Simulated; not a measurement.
**TeW: energy against volume**

This session on TeW sets out to follow energy and moments against volume.

Computed with an electronic-structure code (DFT PBEsol, scalar-relativistic, plane waves, PAW, unless a step's input says otherwise).

### 1 The starting structure

Symmetry: P6_3/mmc, No. 194, hexagonal system. The conventional cell has a = 4.354 Å, b = 4.354 Å, c = 5.136 Å, α = 90.00°, β = 90.00°, γ = 120.00°. Around W (site symmetry -3m) lie 2 W at 2.57 Å and 6 Te at 2.82 Å. Te (site symmetry -6m2) is surrounded by 6 W at 2.82 Å.

Coordinates:

```cif
data_structure
_symmetry_space_group_name_H-M 'P 1'
_symmetry_Int_Tables_number 1
_cell_length_a 4.3538
_cell_length_b 4.3538
_cell_length_c 5.1359
_cell_angle_alpha 90.000
_cell_angle_beta 90.000
_cell_angle_gamma 120.000
_cell_volume 84.31
loop_
_atom_site_label
_atom_site_type_symbol
_atom_site_fract_x
_atom_site_fract_y
_atom_site_fract_z
_atom_site_occupancy
W1 W 0.00000 0.00000 0.00000 1
W2 W 0.00000 0.00000 0.50000 1
Te1 Te 0.33333 0.66667 0.25000 1
Te2 Te 0.66667 0.33333 0.75000 1
```

This cell was relaxed beforehand with the same method: volume 21.08 Å³/atom, gap on the mesh none (metal).

This is a hypothetical structure, made by putting the elements on a prototype's sites.

### 2 V/V0 = 1.06, start: large parallel starting moments

input.yaml reads:

```yaml
crystal:
  lattice:
    - [4.4391509872, 0.0, 0.0]
    - [-2.2195754936, 3.8444175262, 0.0]
    - [0.0, 0.0, 5.2366416858]
  atoms:
    - { symbol: W, position: [0.0, 0.0, 0.0], spin: 2.5 }
    - { symbol: W, position: [0.0, 0.0, 0.5], spin: 2.5 }
    - { symbol: Te, position: [0.3333333333, 0.6666666667, 0.25] }
    - { symbol: Te, position: [0.6666666667, 0.3333333333, 0.75] }
basis:
  ecutwfc: 420
kpoints:
  mp_grid: { grid: [12, 12, 8] }
hamiltonian:
  xc: pbesol
scf:
  occupations: { method: gaussian, width: 0.1 }
  lower_state_search: "off"
output:
  forces: true
  stress: true
  eigenvalues: true
  populations: true
magnetization:
  spin_polarized: true
```

The run is started by

```bash
$ dft run input.yaml --threads 1 --pin off --max-ram 2560MiB --backend cpu --events-out ev --progress --plain --runs-dir out
```

The log of the run, cut to the lines that bear on the results:

```text
Warning: RAYON_NUM_THREADS=1 ignored (pool sized by the plan → 1); use --threads N
[...]
Pseudopotentials: kind: paw
Pseudopotential: W, paw, valence charge 14, recommended cutoff 420 eV (normal), W.paw
Pseudopotential: Te, paw, valence charge 16, recommended cutoff 420 eV (normal), Te.paw
Functional definition: PBEsol
[...]
Crystal: 4 atoms, lattice volume = 89.368 Å³
Basis set: ecut = 420 eV, 1763 PW (Γ), exchange–correlation on 60×60×72 points (8 copies of the dense FFT grid, shifted against one another)
Bands: 39, of which v1, the nominal top of the filled ones, is band 30 counted from 1 (29 counted from 0)
Symmetry: 24 space group operations
Space group: P63/mmc (ITA 194), of the structure as read, at distance tolerance 4.5e-5 Å
Magnetic group: BNS 194.263 (UNI 1493), of the structure as read, at distance tolerance 4.5e-5 Å
k-points: 95 of 1152
[...]
Starting moments: Σ|m| = 5 μB on 2 of 4 sites
[...]
SCF iter   1: F=—  HF=-34313.346413 eV  |F-HF|=—  |Δ(HF+E_count)|=         —  Δρ=6.70e-2 (↑5.87e-2 ↓6.70e-2)  dr2=2.99e0  dr2_m=2.89e0  M=1.615 μB ∫|m|=1.894 μB  β_m=0.30  ethr=3.10e-3  ⟨swp⟩=6.0  Hψ=32077  notcnv=0  defer=2
[...]
spin=Collinear: Kerker preconditioning applied to the charge; magnetization (m = ρ↑ − ρ↓) channel mixes plain (no charge-response kernel on spin).
[...]
spin-set hold released at iteration 7 (site moments contracting): the magnetisation degrees of freedom join the quasi-Newton model from the next iteration; the mixer history was flushed
[...]
SCF iter  17: F=-34313.588864 eV  HF=-34313.588864 eV  |F-HF|=3.64e-11  |Δ(HF+E_count)|=  4.87e-10  Δρ=1.47e-7 (↑1.47e-7 ↓1.19e-7)  dr2=6.30e-11  dr2_m=6.51e-12  M=0.000 μB ∫|m|=0.000 μB  ethr=1.29e-12  ⟨swp⟩=1.0  Hψ=20780  notcnv=0
WARN: the starting moments were not kept: the SCF closed with an absolute magnetisation of 3.2e-5 μB, where they sum to 5 μB in size (2 sites). That is at most 0.1 of that sum. Measured as dr2_m measures the in/out step, that magnetisation stands 1.0e-10 eV from none, at or under the [...]
SCF converged after 17 iterations
Magnetization: 0.0000 μB (30.0000 up, 30.0000 down)
Absolute magnetization: 0.0000 μB (∫|ρ↑−ρ↓|, with the PAW one-centre terms)
Spin contamination: 0.0000 ħ² per cell (⟨S²⟩ above its minimum at these occupations)
Per-site moments (μB) at R_I (Å): [(9.696190171738291e-6, 1.08005734769625), (9.6961901717611e-6, 1.08005734769625), (-2.797709875867329e-7, 1.1871537994579702), (-2.797709874550122e-7, 1.1871537994579702)]
Free energy (F): -34313.588864 eV
[...]
E sigma→0 (E₀):  -34313.577141 eV
Entropy (-TS):   -0.023445 eV (-5.861 meV/atom)
Fermi energy:    15.424761 eV
[...]
--- Forces (eV/Å), atoms counted from 1 ---
  atom   1  W      0.00000000     0.00000000    -0.00000000
  atom   2  W     -0.00000000     0.00000000     0.00000000
  atom   3  Te     0.00000000     0.00000000     0.00000000
  atom   4  Te     0.00000000     0.00000000    -0.00000000
[...]
--- Stress (GPa, compression-positive) ---
       -7.066577       0.000000       0.000000
       -0.000000      -7.066577      -0.000000
        0.000000      -0.000000      -9.390255
  P = ⅓ Tr σ = -7.8411 GPa (-78.411 kbar)
--- Band table (eV; the first three rows and the last of 190) ---
[...]
--- Löwdin populations: 4 sites ---
  site symbol       q [e]    m [muB]
     0      W     14.0385     0.0000
     1      W     14.0385     0.0000
     2     Te     15.7690    -0.0000
     3     Te     15.7690    -0.0000
  spilling = 0.006415 (of n_electrons = 60.000000)
```

It took 76 s on 1 thread of Intel Xeon at 2.70GHz, shared host; peak memory 0.69 GiB.

Result: -8578.3943 eV/atom at zero smearing, pressure -7.84 GPa and no gap on the mesh. The moments have vanished. The log warns that the starting moments were lost.

### 3 V/V0 = 1.12, start: large parallel starting moments

Changes to input.yaml since step 2:

```diff
@@ -2,5 +2,5 @@
   lattice:
-    - [4.4391509872, 0.0, 0.0]
-    - [-2.2195754936, 3.8444175262, 0.0]
-    - [0.0, 0.0, 5.2366416858]
+    - [4.5213761168, 0.0, 0.0]
+    - [-2.2606880584, 3.9156265772, 0.0]
+    - [0.0, 0.0, 5.3336385085]
   atoms:
```

The run is started by

```bash
$ dft run input.yaml --threads 1 --pin off --max-ram 2560MiB --backend cpu --events-out ev --progress --plain --runs-dir out
```

The log of the run, cut to the lines that bear on the results:

```text
Warning: RAYON_NUM_THREADS=1 ignored (pool sized by the plan → 1); use --threads N
[...]
Pseudopotentials: kind: paw
Pseudopotential: W, paw, valence charge 14, recommended cutoff 420 eV (normal), W.paw
Pseudopotential: Te, paw, valence charge 16, recommended cutoff 420 eV (normal), Te.paw
Functional definition: PBEsol
[...]
Crystal: 4 atoms, lattice volume = 94.427 Å³
Basis set: ecut = 420 eV, 1847 PW (Γ), exchange–correlation on 64×64×72 points (8 copies of the dense FFT grid, shifted against one another)
Bands: 39, of which v1, the nominal top of the filled ones, is band 30 counted from 1 (29 counted from 0)
Symmetry: 24 space group operations
Space group: P63/mmc (ITA 194), of the structure as read, at distance tolerance 4.6e-5 Å
Magnetic group: BNS 194.263 (UNI 1493), of the structure as read, at distance tolerance 4.6e-5 Å
k-points: 95 of 1152
[...]
Starting moments: Σ|m| = 5 μB on 2 of 4 sites
[...]
WARN: the starting moments were not kept: the SCF closed with an absolute magnetisation of 1.7e-4 μB, where they sum to 5 μB in size (2 sites). That is at most 0.1 of that sum. Measured as dr2_m measures the in/out step, that magnetisation stands 2.9e-9 eV from none, at or under the [...]
Per-site moments (μB) at R_I (Å): [(-5.4834442223524764e-5, 1.100062942378125), (-5.4834442223631436e-5, 1.100062942378125), (8.151784530438892e-7, 1.209143111211587), (8.151784529903924e-7, 1.2091431112115867)]
Free energy (F): -34313.249074 eV
[...]
E sigma→0 (E₀):  -34313.235149 eV
Entropy (-TS):   -0.027851 eV (-6.963 meV/atom)
Fermi energy:    14.362078 eV
[...]
--- Forces (eV/Å), atoms counted from 1 ---
  atom   1  W      0.00000000    -0.00000000     0.00000000
  atom   2  W     -0.00000000    -0.00000000     0.00000000
  atom   3  Te     0.00000000     0.00000000     0.00000000
  atom   4  Te    -0.00000000    -0.00000000     0.00000000
[...]
--- Stress (GPa, compression-positive) ---
      -11.996196       0.000000       0.000000
        0.000000     -11.996196       0.000000
        0.000000       0.000000     -16.061353
  P = ⅓ Tr σ = -13.3512 GPa (-133.512 kbar)
--- Band table (eV; the first three rows and the last of 190) ---
[...]
--- Löwdin populations: 4 sites ---
  site symbol       q [e]    m [muB]
     0      W     13.9919    -0.0001
     1      W     13.9919    -0.0001
     2     Te     15.8211     0.0000
     3     Te     15.8211     0.0000
  spilling = 0.006233 (of n_electrons = 60.000000)
```

Wall time 84 s (1 thread of Intel Xeon at 2.70GHz, shared host); peak memory 0.72 GiB.

Result: -8578.3088 eV/atom at zero smearing, pressure -13.35 GPa and no gap on the mesh. The moments have vanished. The log warns that the starting moments were lost.

### 4 V/V0 = 1.2, start: large parallel starting moments

Changes to input.yaml since step 3:

```diff
@@ -2,5 +2,5 @@
   lattice:
-    - [4.5213761168, 0.0, 0.0]
-    - [-2.2606880584, 3.9156265772, 0.0]
-    - [0.0, 0.0, 5.3336385085]
+    - [4.6265618995, 0.0, 0.0]
+    - [-2.3132809498, 4.0067201371, 0.0]
+    - [0.0, 0.0, 5.4577208513]
   atoms:
```

The run is started by

```bash
$ dft run input.yaml --threads 1 --pin off --max-ram 2560MiB --backend cpu --events-out ev --progress --plain --runs-dir out
```

The log of the run, cut to the lines that bear on the results:

```text
Warning: RAYON_NUM_THREADS=1 ignored (pool sized by the plan → 1); use --threads N
[...]
Pseudopotentials: kind: paw
Pseudopotential: W, paw, valence charge 14, recommended cutoff 420 eV (normal), W.paw
Pseudopotential: Te, paw, valence charge 16, recommended cutoff 420 eV (normal), Te.paw
Functional definition: PBEsol
[...]
Crystal: 4 atoms, lattice volume = 101.172 Å³
Basis set: ecut = 420 eV, 1981 PW (Γ), exchange–correlation on 64×64×80 points (8 copies of the dense FFT grid, shifted against one another)
Bands: 39, of which v1, the nominal top of the filled ones, is band 30 counted from 1 (29 counted from 0)
Symmetry: 24 space group operations
Space group: P63/mmc (ITA 194), of the structure as read, at distance tolerance 4.7e-5 Å
Magnetic group: BNS 194.263 (UNI 1493), of the structure as read, at distance tolerance 4.7e-5 Å
k-points: 95 of 1152
[...]
Starting moments: Σ|m| = 5 μB on 2 of 4 sites
[...]
Free energy (F): -34312.578054 eV
[...]
E sigma→0 (E₀):  -34312.564383 eV
Entropy (-TS):   -0.027342 eV (-6.836 meV/atom)
Fermi energy:    13.108832 eV
[...]
--- Forces (eV/Å), atoms counted from 1 ---
  atom   1  W      0.00000000    -0.00000000     0.00000000
  atom   2  W      0.00000000    -0.00000000    -0.00000000
  atom   3  Te     0.00000000    -0.00000000    -0.00000000
  atom   4  Te    -0.00000000     0.00000000     0.00000000
[...]
--- Stress (GPa, compression-positive) ---
      -16.145117      -0.000000      -0.000000
       -0.000000     -16.145117       0.000000
       -0.000000       0.000000     -21.892176
  P = ⅓ Tr σ = -18.0608 GPa (-180.608 kbar)
--- Band table (eV; the first three rows and the last of 190) ---
[...]
--- Löwdin populations: 4 sites ---
  site symbol       q [e]    m [muB]
     0      W     13.9362     0.2943
     1      W     13.9362     0.2943
     2     Te     15.8850    -0.0168
     3     Te     15.8850    -0.0168
  spilling = 0.005961 (of n_electrons = 60.000000)
```

Wall time 78 s (1 thread of Intel Xeon at 2.70GHz, shared host); peak memory 0.74 GiB.

Read-out: -8578.1411 eV/atom at zero smearing, pressure -18.06 GPa and no gap on the mesh. Site moments in spheres: W +0.20 (×2) μB; cell moment 0.57 μB.

(Continued in part 2 of 2.)
